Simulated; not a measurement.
# PW3: the cost of one run

Computed with an electronic-structure code (DFT PBE, scalar-relativistic, plane waves, PAW, unless a step's input says otherwise).

## Step 1: The starting structure

The structure is hexagonal, space group P6_3/mcm (No. 193). Conventional cell: a = 5.469 Å, b = 5.469 Å, c = 5.325 Å, α = 90.00°, β = 90.00°, γ = 120.00°. P (site symmetry -3m) is surrounded by 6 W at 1.95 Å. W (site symmetry m2m) is surrounded by 2 P at 1.95 Å.

As a file:

```cif
data_structure
_symmetry_space_group_name_H-M 'P6_3/mcm'
_symmetry_Int_Tables_number 193
_cell_length_a 5.4695
_cell_length_b 5.4695
_cell_length_c 5.3250
_cell_angle_alpha 90.000
_cell_angle_beta 90.000
_cell_angle_gamma 120.000
_cell_volume 137.95
loop_
_atom_site_label
_atom_site_type_symbol
_atom_site_symmetry_multiplicity
_atom_site_Wyckoff_symbol
_atom_site_fract_x
_atom_site_fract_y
_atom_site_fract_z
_atom_site_occupancy
P1 P 2 b 0.00000 0.00000 0.00000 1
W1 W 6 g 0.26000 0.00000 0.25000 1
```

This is candidate A: K3N type (P6_3/mcm, No. 193).

(A quick probe on a coarse mesh, which set the mesh and smearing, is not shown.)

## Step 3: A loose first relaxation (candidate A)

The input, input.yaml:

```yaml
crystal:
  lattice:
    - [5.4694593309, 0.0, 0.0]
    - [-2.7347296655, 4.7366907255, 0.0]
    - [0.0, 0.0, 5.3249713061]
  atoms:
    - { symbol: P, position: [0.0, 0.0, 0.0] }
    - { symbol: P, position: [0.0, 0.0, 0.5] }
    - { symbol: W, position: [0.26, 0.0, 0.25] }
    - { symbol: W, position: [0.26, 0.26, 0.75] }
    - { symbol: W, position: [0.0, 0.26, 0.25] }
    - { symbol: W, position: [0.74, 0.0, 0.75] }
    - { symbol: W, position: [0.74, 0.74, 0.25] }
    - { symbol: W, position: [0.0, 0.74, 0.75] }
basis:
  ecutwfc: 420
kpoints:
  mp_grid: { grid: [6, 6, 4] }
hamiltonian:
  xc: pbe
scf:
  occupations: { method: gaussian, width: 0.1 }
  lower_state_search: "off"
output:
  forces: true
  stress: true
  eigenvalues: true
relax:
  adjacent_minimum: "off"
  f_tol: 0.04
  max_steps: 70
  cell: { stress_tol: 0.4 }
```

**Question.** How long does this run take on 1 thread of an x86-64 CPU, shared host, and how much memory does it need?

About 46 s, with a peak of 0.53 GiB.
